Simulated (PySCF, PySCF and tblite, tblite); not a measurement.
# C₆H₁₀FN: a path driven as pyramidal inversion, and NMR exchange

How fast is pyramidal inversion in C₆H₁₀FN (`F[C@H]1CNC12CCC2`), and when do the exchanging lines merge?

Programs: PySCF 2.14.0 with density-fitted response routines of our own, and tblite 0.8.0. All values are computed, except where a source is named. Atoms count from 0 throughout.

## 1. The starting structure

18 atoms, charge 0, multiplicity 1; geometry from: force field or distance geometry start.

Bonds of the start (Å): C1–C2 1.55, C1–C4 1.48, C1–H8 1.11, C2–H10 1.09, C2–H9 1.09, C2–N3 1.50, C4–C5 1.51, C4–C7 1.50, C5–C6 1.55, C5–H12 1.10, C5–H13 1.10, C6–C7 1.55, C6–H14 1.10, C6–H15 1.10, C7–H16 1.10, C7–H17 1.10, F0–C1 1.36, N3–C4 1.47, N3–H11 1.02.

## 2. GFN2-xTB relaxation, start minimum

The job: settings as JSON, then the geometry in Å.

```
{"job": {"xc": "GFN2-xTB", "basis": "xTB", "kind": "relax"}, "charge": 0, "multiplicity": 1}
F      1.371700    -2.072300     0.516600
C      1.220000    -0.742200     0.773700
C      2.084500     0.198000    -0.098100
N      0.861800     0.594700    -0.875900
C      0.055800    -0.053700     0.165600
C     -0.811900     0.902600     0.943900
C     -1.982200     0.456100     0.033500
C     -1.144200    -0.798700    -0.333700
H      1.350700    -0.554400     1.856400
H      2.524800     1.036400     0.446900
H      2.845100    -0.292400    -0.701300
H      0.807200     0.123000    -1.775800
H     -0.563900     1.969000     0.913100
H     -0.943200     0.617200     1.993200
H     -2.170500     1.134800    -0.805900
H     -2.931000     0.258500     0.562100
H     -1.174200    -1.084200    -1.390400
H     -1.409200    -1.686400     0.266900
```

Run with:

```console
> OMP_NUM_THREADS=1 python ens_run.py task.json out
```

One launch serves the whole session.

Log:

```text
step      E/eV     max force
  0    -695.44126    2.260
  1    -695.57706    0.828
  2    -695.62207    0.412
  3    -695.64084    0.386
  4    -695.65500    0.291
  5    -695.66407    0.211
  6    -695.66847    0.184
  7    -695.67209    0.150
  8    -695.67620    0.202
  9    -695.68000    0.190
 10    -695.68257    0.094
 11    -695.68421    0.101
 12    -695.68567    0.107
 13    -695.68740    0.149
 14    -695.68951    0.137
 15    -695.69204    0.118
 16    -695.69487    0.124
 17    -695.69771    0.143
 18    -695.70055    0.162
 19    -695.70392    0.176
 20    -695.70875    0.190
 21    -695.71532    0.197
 22    -695.72239    0.213
 23    -695.72953    0.200
 24    -695.73667    0.216
 25    -695.74299    0.219
 26    -695.74830    0.216
 27    -695.75191    0.194
 28    -695.75597    0.192
 29    -695.76045    0.167
 30    -695.76809    0.176
 31    -695.77405    0.204
 32    -695.78049    0.189
 33    -695.78346    0.217
 34    -695.78624    0.197
 35    -695.78896    0.155
 36    -695.79554    0.141
 37    -695.79850    0.155
 38    -695.80313    0.136
 39    -695.80702    0.138
 40    -695.81110    0.131
 41    -695.81408    0.152
 42    -695.81640    0.118
 43    -695.81833    0.096
 44    -695.82011    0.071
 45    -695.82119    0.061
 46    -695.82218    0.062
 47    -695.82276    0.068
 48    -695.82329    0.066
 49    -695.82375    0.046
 50    -695.82414    0.055
 51    -695.82443    0.051
 52    -695.82464    0.030
 53    -695.82477    0.027
 54    -695.82486    0.023
 55    -695.82496    0.029
 56    -695.82507    0.031
 57    -695.82520    0.023
 58    -695.82530    0.020
 59    -695.82538    0.019
 60    -695.82543    0.014
 61    -695.82548    0.015
 62    -695.82552    0.013
 63    -695.82555    0.016
 64    -695.82558    0.014
 65    -695.82560    0.011
 66    -695.82562    0.013
 67    -695.82564    0.012
 68    -695.82566    0.010
 69    -695.82569    0.008
 70    -695.82571    0.008
 71    -695.82572    0.009
 72    -695.82574    0.010
 73    -695.82576    0.010
 74    -695.82578    0.012
 75    -695.82580    0.009
 76    -695.82582    0.008
 77    -695.82583    0.008
 78    -695.82584    0.009
 79    -695.82586    0.012
 80    -695.82588    0.012
 81    -695.82591    0.013
 82    -695.82594    0.015
 83    -695.82601    0.020
 84    -695.82610    0.027
 85    -695.82623    0.029
 86    -695.82635    0.023
 87    -695.82646    0.027
 88    -695.82659    0.034
 89    -695.82680    0.039
 90    -695.82707    0.045
 91    -695.82730    0.030
 92    -695.82732    0.049
 93    -695.82751    0.021
 94    -695.82758    0.020
 95    -695.82775    0.021
 96    -695.82782    0.026
 97    -695.82790    0.030
 98    -695.82796    0.022
 99    -695.82801    0.014
100    -695.82804    0.012
101    -695.82806    0.009
102    -695.82808    0.012
103    -695.82811    0.014
104    -695.82814    0.010
105    -695.82816    0.010
106    -695.82817    0.008
107    -695.82818    0.008
108    -695.82819    0.007
109    -695.82819    0.005
110    -695.82820    0.005
111    -695.82820    0.005
112    -695.82820    0.003
113    -695.82821    0.002
```

The energy fell by 0.387 eV, and the atoms moved 0.61 Å (root mean square).

## 3. Relaxed scan, inversion

The job: settings as JSON, then the geometry in Å.

```
{"job": {"xc": "GFN2-xTB", "basis": "xTB", "coordinate": [["t", [11, 2, 4, 3], 0.3333333333333333], ["t", [2, 4, 11, 3], 0.3333333333333333], ["t", [4, 11, 2, 3], 0.3333333333333333]], "kind": "drive"}, "charge": 0, "multiplicity": 1}
F      0.973724    -1.949643     1.057164
C      1.151813    -0.595790     0.942297
C      2.159007    -0.153309    -0.120811
N      1.167091     0.800143    -0.622689
C      0.088281     0.163210     0.132640
C     -0.970517     1.042399     0.811738
C     -2.077236     0.151151     0.225047
C     -1.023200    -0.634731    -0.570814
H      1.326409    -0.206426     1.947706
H      3.072088     0.325223     0.236083
H      2.411049    -0.971733    -0.802022
H      1.044342     0.845964    -1.627487
H     -0.961901     2.058494     0.425255
H     -0.912014     1.071966     1.897484
H     -2.816566     0.671545    -0.378979
H     -2.589419    -0.450482     0.971825
H     -1.054262    -0.454637    -1.644693
H     -0.997448    -1.707025    -0.389151
```

Log:

```text
point  coordinate     E/eV
  0    -28.900     -695.78676
  1    -19.700     -695.70392
  2    -10.000     -695.63107
  3     -0.100     -695.60022
  4      9.700     -695.61199
  5     19.400     -695.66387
  6     28.700     -695.73445
  7     37.000     -695.77435
```

The highest point is number 3, 4.3 kcal/mol above the first.

## 4. Nudged elastic band, leg 1

The job, as its differences from that of step 3:

```diff
@@ -1,2 +1,2 @@
-{"job": {"xc": "GFN2-xTB", "basis": "xTB", "coordinate": [["t", [11, 2, 4, 3], 0.3333333333333333], ["t", [2, 4, 11, 3], 0.3333333333333333], ["t", [4, 11, 2, 3], 0.3333333333333333]], "kind": "drive"}, "charge": 0, "multiplicity": 1}
+{"job": {"xc": "GFN2-xTB", "basis": "xTB", "kind": "neb"}, "charge": 0, "multiplicity": 1}
 F      0.973724    -1.949643     1.057164
```

Log:

```text
image   E - E0 / eV
  0       0.0000
  1       0.0119
  2       0.0708
  3       0.2290
  4       0.1511
  5       0.0697
  6       0.0531
```

The highest point is number 3, 5.3 kcal/mol above the first.

## 5. Saddle search, leg 1

The job: settings as JSON, then the geometry in Å.

```
{"job": {"xc": "GFN2-xTB", "basis": "xTB", "kind": "saddle"}, "charge": 0, "multiplicity": 1}
F      1.012784    -2.013407     0.808049
C      1.141603    -0.652321     0.755214
C      2.191044    -0.142032    -0.242088
N      1.132282     0.568709    -0.902062
C      0.070122     0.087433    -0.073230
C     -0.925912     1.045315     0.609595
C     -2.091822     0.172247     0.118204
C     -1.110258    -0.698810    -0.680655
H      1.256111    -0.303999     1.784656
H      2.986854     0.473253     0.194933
H      2.639362    -0.945248    -0.840438
H      1.146034     1.246657    -1.634109
H     -0.904283     2.041747     0.173568
H     -0.819418     1.128927     1.689739
H     -2.836229     0.693268    -0.479994
H     -2.596306    -0.366045     0.916754
H     -1.178434    -0.576823    -1.759227
H     -1.113534    -1.758870    -0.438909
```

Log:

```text
step      E/eV     max force
  0    -695.59916   0.0447
  1    -695.60019   0.0668
  2    -695.60041   0.0260
  3    -695.60052   0.0033
lowest wavenumbers (cm-1): -594.5 57.0 110.2 208.5 271.2 358.2
```

Hardware: 1 thread of Arm Neoverse V2, shared host.

Point group C1; 1 imaginary mode, 594i cm⁻¹, carried by H11, N3. Steps downhill from it reached both ends.

## 6. Shieldings, start: PBE0/pcSseg-1

The job: settings as JSON, then the geometry in Å.

```
{"job": {"kind": "nmr", "xc": "PBE0", "basis": "pcSseg-1", "pop": false}, "charge": 0, "multiplicity": 1}
F      0.973724    -1.949643     1.057164
C      1.151813    -0.595790     0.942297
C      2.159007    -0.153309    -0.120811
N      1.167091     0.800143    -0.622689
C      0.088281     0.163210     0.132640
C     -0.970517     1.042399     0.811738
C     -2.077236     0.151151     0.225047
C     -1.023200    -0.634731    -0.570814
H      1.326409    -0.206426     1.947706
H      3.072088     0.325223     0.236083
H      2.411049    -0.971733    -0.802022
H      1.044342     0.845964    -1.627487
H     -0.961901     2.058494     0.425255
H     -0.912014     1.071966     1.897484
H     -2.816566     0.671545    -0.378979
H     -2.589419    -0.450482     0.971825
H     -1.054262    -0.454637    -1.644693
H     -0.997448    -1.707025    -0.389151
```

Log:

```text
coarse grid: 14864 points
cycle   1  E = -388.5898695844  dE =  1.184e+00  |g| = 5.509e-01  |ddm| = 3.817e+00
cycle   2  E = -388.5648253033  dE =  2.504e-02  |g| = 7.023e-01  |ddm| = 9.924e-01
cycle   3  E = -388.6510114840  dE = -8.619e-02  |g| = 6.650e-02  |ddm| = 5.466e-01
cycle   4  E = -388.6516392804  dE = -6.278e-04  |g| = 3.168e-02  |ddm| = 7.355e-02
cycle   5  E = -388.6518431162  dE = -2.038e-04  |g| = 6.176e-03  |ddm| = 3.209e-02
cycle   6  E = -388.6518499259  dE = -6.810e-06  |g| = 2.403e-03  |ddm| = 7.762e-03
final grid: 143568 points
cycle   7  E = -388.7075556316  dE = -5.155e-05  |g| = 1.100e-02  |ddm| = 4.523e-02
cycle   8  E = -388.7075339603  dE =  2.167e-05  |g| = 1.510e-02  |ddm| = 2.564e-02
cycle   9  E = -388.7075845789  dE = -5.062e-05  |g| = 1.233e-03  |ddm| = 1.443e-02
cycle  10  E = -388.7075848329  dE = -2.540e-07  |g| = 2.873e-04  |ddm| = 1.112e-03
cycle  11  E = -388.7075848456  dE = -1.275e-08  |g| = 7.169e-05  |ddm| = 2.412e-04
cycle  12  E = -388.7075848466  dE = -9.964e-10  |g| = 2.663e-05  |ddm| = 8.086e-05
converged SCF energy = -388.7075848466

GIAO shielding tensors (ppm)
atom      isotropic    diamagn.    paramagn.     s11        s22        s33       span
  0 F      376.516     472.744     -96.228    339.656    385.101    404.790     65.133
  1 C       92.347     244.050    -151.703     64.101     78.501    134.437     70.336
  2 C      133.779     249.641    -115.862    113.170    126.949    161.218     48.048
  3 N      211.130     320.119    -108.989    160.002    204.973    268.416    108.414
  4 C      117.399     245.722    -128.323     96.624    112.235    143.338     46.713
  5 C      149.357     247.996     -98.638    132.720    135.937    179.415     46.695
  6 C      174.352     251.802     -77.450    165.273    173.713    184.069     18.796
  7 C      155.610     248.410     -92.800    128.494    157.870    180.466     51.972
  8 H       26.860      30.286      -3.427     23.219     27.383     29.977      6.759
  9 H       27.999      28.433      -0.433     24.074     25.844     34.081     10.007
 10 H       28.122      29.868      -1.747     25.569     26.070     32.726      7.156
 11 H       31.032      33.946      -2.914     24.603     29.919     38.573     13.970
 12 H       29.395      30.595      -1.200     26.193     28.220     33.773      7.580
 13 H       29.540      30.918      -1.379     26.419     27.815     34.385      7.966
 14 H       29.943      29.610       0.333     26.442     26.587     36.799     10.356
 15 H       30.051      30.027       0.024     26.878     27.357     35.918      9.040
 16 H       30.066      31.556      -1.489     26.437     28.924     34.837      8.401
 17 H       28.610      30.881      -2.271     25.415     28.084     32.331      6.916
```

It took 20 s on 1 thread of Arm Neoverse V2, shared host; peak memory 0.85 GiB.

Key values: HOMO -6.58 eV, LUMO 1.45 eV; dipole 0.89 D.

## 7. Shieldings, saddle of leg 1: PBE0/pcSseg-1

The job: settings as JSON, then the geometry in Å.

```
{"job": {"kind": "nmr", "xc": "PBE0", "basis": "pcSseg-1", "pop": false}, "charge": 0, "multiplicity": 1}
F      1.003398    -2.023053     0.774676
C      1.128217    -0.660557     0.751013
C      2.194833    -0.133865    -0.219843
N      1.141770     0.558916    -0.907046
C      0.069926     0.084978    -0.088538
C     -0.916801     1.053365     0.595014
C     -2.086352     0.165359     0.142173
C     -1.119864    -0.689207    -0.692150
H      1.220386    -0.332208     1.789186
H      2.961996     0.502713     0.237972
H      2.680620    -0.928234    -0.799920
H      1.159514     1.198594    -1.672839
H     -0.908776     2.038327     0.132857
H     -0.790503     1.164652     1.670136
H     -2.861996     0.675152    -0.424321
H     -2.548250    -0.384039     0.958818
H     -1.205850    -0.535157    -1.765391
H     -1.122270    -1.755736    -0.481796
```

Log:

```text
coarse grid: 14864 points
cycle   1  E = -388.5815178413  dE =  1.238e+00  |g| = 5.568e-01  |ddm| = 3.830e+00
cycle   2  E = -388.5533214817  dE =  2.820e-02  |g| = 7.181e-01  |ddm| = 9.698e-01
cycle   3  E = -388.6444316533  dE = -9.111e-02  |g| = 6.252e-02  |ddm| = 5.450e-01
cycle   4  E = -388.6449689667  dE = -5.373e-04  |g| = 3.185e-02  |ddm| = 6.568e-02
cycle   5  E = -388.6451726676  dE = -2.037e-04  |g| = 5.713e-03  |ddm| = 2.985e-02
cycle   6  E = -388.6451783960  dE = -5.728e-06  |g| = 2.371e-03  |ddm| = 8.036e-03
final grid: 143568 points
cycle   7  E = -388.7001613490  dE = -4.641e-05  |g| = 1.046e-02  |ddm| = 3.850e-02
cycle   8  E = -388.7001416309  dE =  1.972e-05  |g| = 1.440e-02  |ddm| = 2.402e-02
cycle   9  E = -388.7001874965  dE = -4.587e-05  |g| = 1.140e-03  |ddm| = 1.346e-02
cycle  10  E = -388.7001877161  dE = -2.196e-07  |g| = 2.694e-04  |ddm| = 9.985e-04
cycle  11  E = -388.7001877272  dE = -1.116e-08  |g| = 6.837e-05  |ddm| = 2.220e-04
cycle  12  E = -388.7001877281  dE = -9.147e-10  |g| = 2.456e-05  |ddm| = 7.516e-05
converged SCF energy = -388.7001877281

GIAO shielding tensors (ppm)
atom      isotropic    diamagn.    paramagn.     s11        s22        s33       span
  0 F      375.832     472.159     -96.327    352.042    375.634    399.820     47.778
  1 C       91.332     244.305    -152.972     62.324     78.502    133.171     70.847
  2 C      130.572     246.405    -115.833    116.066    121.038    154.614     38.548
  3 N      229.593     323.749     -94.157    171.886    205.473    311.419    139.533
  4 C      115.184     242.661    -127.478     99.020    107.064    139.466     40.445
  5 C      147.623     248.628    -101.005    128.831    136.033    178.005     49.174
  6 C      175.198     251.605     -76.407    165.607    175.944    184.042     18.435
  7 C      154.069     247.877     -93.807    127.150    152.881    182.177     55.026
  8 H       26.799      30.181      -3.382     23.038     27.291     30.067      7.029
  9 H       27.510      28.296      -0.786     23.694     25.551     33.284      9.589
 10 H       27.658      28.116      -0.457     24.279     25.376     33.320      9.042
 11 H       30.840      34.897      -4.058     23.213     29.264     40.042     16.829
 12 H       29.619      31.140      -1.521     26.418     28.693     33.745      7.327
 13 H       29.478      31.093      -1.614     26.325     27.872     34.238      7.913
 14 H       30.097      29.440       0.657     26.525     26.729     37.037     10.512
 15 H       30.187      30.041       0.146     27.042     27.503     36.015      8.973
 16 H       29.896      31.006      -1.110     26.444     28.750     34.495      8.051
 17 H       28.751      30.673      -1.922     25.485     28.143     32.627      7.142
```

Wall time 20 s (1 thread of Arm Neoverse V2, shared host); peak memory 0.86 GiB.

In short: HOMO -5.92 eV, LUMO 1.48 eV; dipole 1.79 D.

## 8. Shieldings, end: PBE0/pcSseg-1

The job: settings as JSON, then the geometry in Å.

```
{"job": {"kind": "nmr", "xc": "PBE0", "basis": "pcSseg-1", "pop": false}, "charge": 0, "multiplicity": 1}
F      1.040892    -2.053904     0.883255
C      1.131455    -0.687478     0.860328
C      2.170043    -0.133002    -0.118625
N      1.096717     0.443164    -0.935702
C      0.063297     0.028155     0.015744
C     -0.876046     1.044610     0.685187
C     -2.084160     0.188355     0.273049
C     -1.153456    -0.740445    -0.522157
H      1.216547    -0.362552     1.901777
H      2.872089     0.577395     0.325058
H      2.719817    -0.904121    -0.661576
H      1.153904     1.437308    -1.117678
H     -0.846133     2.021381     0.204127
H     -0.729406     1.172766     1.756855
H     -2.834268     0.707098    -0.318847
H     -2.571846    -0.301329     1.112402
H     -1.242459    -0.649164    -1.601327
H     -1.179675    -1.791109    -0.245186
```

Log:

```text
coarse grid: 14864 points
cycle   1  E = -388.5857089809  dE =  1.179e+00  |g| = 5.600e-01  |ddm| = 3.821e+00
cycle   2  E = -388.5560900771  dE =  2.962e-02  |g| = 7.276e-01  |ddm| = 1.054e+00
cycle   3  E = -388.6490662922  dE = -9.298e-02  |g| = 6.650e-02  |ddm| = 5.858e-01
cycle   4  E = -388.6496920931  dE = -6.258e-04  |g| = 3.203e-02  |ddm| = 7.000e-02
cycle   5  E = -388.6499038338  dE = -2.117e-04  |g| = 5.682e-03  |ddm| = 3.050e-02
cycle   6  E = -388.6499096071  dE = -5.773e-06  |g| = 2.343e-03  |ddm| = 7.118e-03
final grid: 143568 points
cycle   7  E = -388.7050178974  dE = -4.714e-05  |g| = 1.068e-02  |ddm| = 3.847e-02
cycle   8  E = -388.7049977230  dE =  2.017e-05  |g| = 1.458e-02  |ddm| = 2.438e-02
cycle   9  E = -388.7050455279  dE = -4.780e-05  |g| = 1.154e-03  |ddm| = 1.373e-02
cycle  10  E = -388.7050457476  dE = -2.197e-07  |g| = 2.787e-04  |ddm| = 1.007e-03
cycle  11  E = -388.7050457594  dE = -1.179e-08  |g| = 6.752e-05  |ddm| = 2.151e-04
cycle  12  E = -388.7050457603  dE = -8.534e-10  |g| = 2.589e-05  |ddm| = 7.364e-05
converged SCF energy = -388.7050457603

GIAO shielding tensors (ppm)
atom      isotropic    diamagn.    paramagn.     s11        s22        s33       span
  0 F      374.574     472.182     -97.608    348.300    373.476    401.947     53.647
  1 C       90.789     243.912    -153.123     59.582     79.580    133.206     73.625
  2 C      134.072     248.579    -114.507    114.648    128.782    158.787     44.139
  3 N      206.828     319.679    -112.851    165.454    184.113    270.917    105.464
  4 C      118.794     244.928    -126.134     98.079    115.201    143.103     45.023
  5 C      148.653     249.535    -100.882    130.818    137.594    177.548     46.730
  6 C      174.645     251.774     -77.130    165.224    173.881    184.830     19.606
  7 C      155.611     246.884     -91.272    129.872    154.109    182.853     52.982
  8 H       26.818      30.608      -3.790     23.240     27.467     29.748      6.508
  9 H       27.877      29.294      -1.416     24.655     26.008     32.969      8.314
 10 H       27.924      28.205      -0.281     24.378     25.844     33.550      9.171
 11 H       30.765      33.976      -3.211     24.642     30.039     37.615     12.974
 12 H       29.717      31.534      -1.817     26.423     28.835     33.892      7.470
 13 H       29.528      31.344      -1.816     26.426     28.046     34.113      7.686
 14 H       29.947      29.524       0.423     26.490     26.583     36.768     10.278
 15 H       30.067      30.001       0.066     27.011     27.270     35.919      8.908
 16 H       29.711      30.483      -0.771     26.341     28.390     34.403      8.062
 17 H       28.846      30.560      -1.714     25.601     28.181     32.758      7.157
```

Wall time 19 s (1 thread of Arm Neoverse V2, shared host); peak memory 0.87 GiB.

In short: HOMO -6.43 eV, LUMO 1.21 eV; dipole 2.45 D.

[end of part 1 of 2]
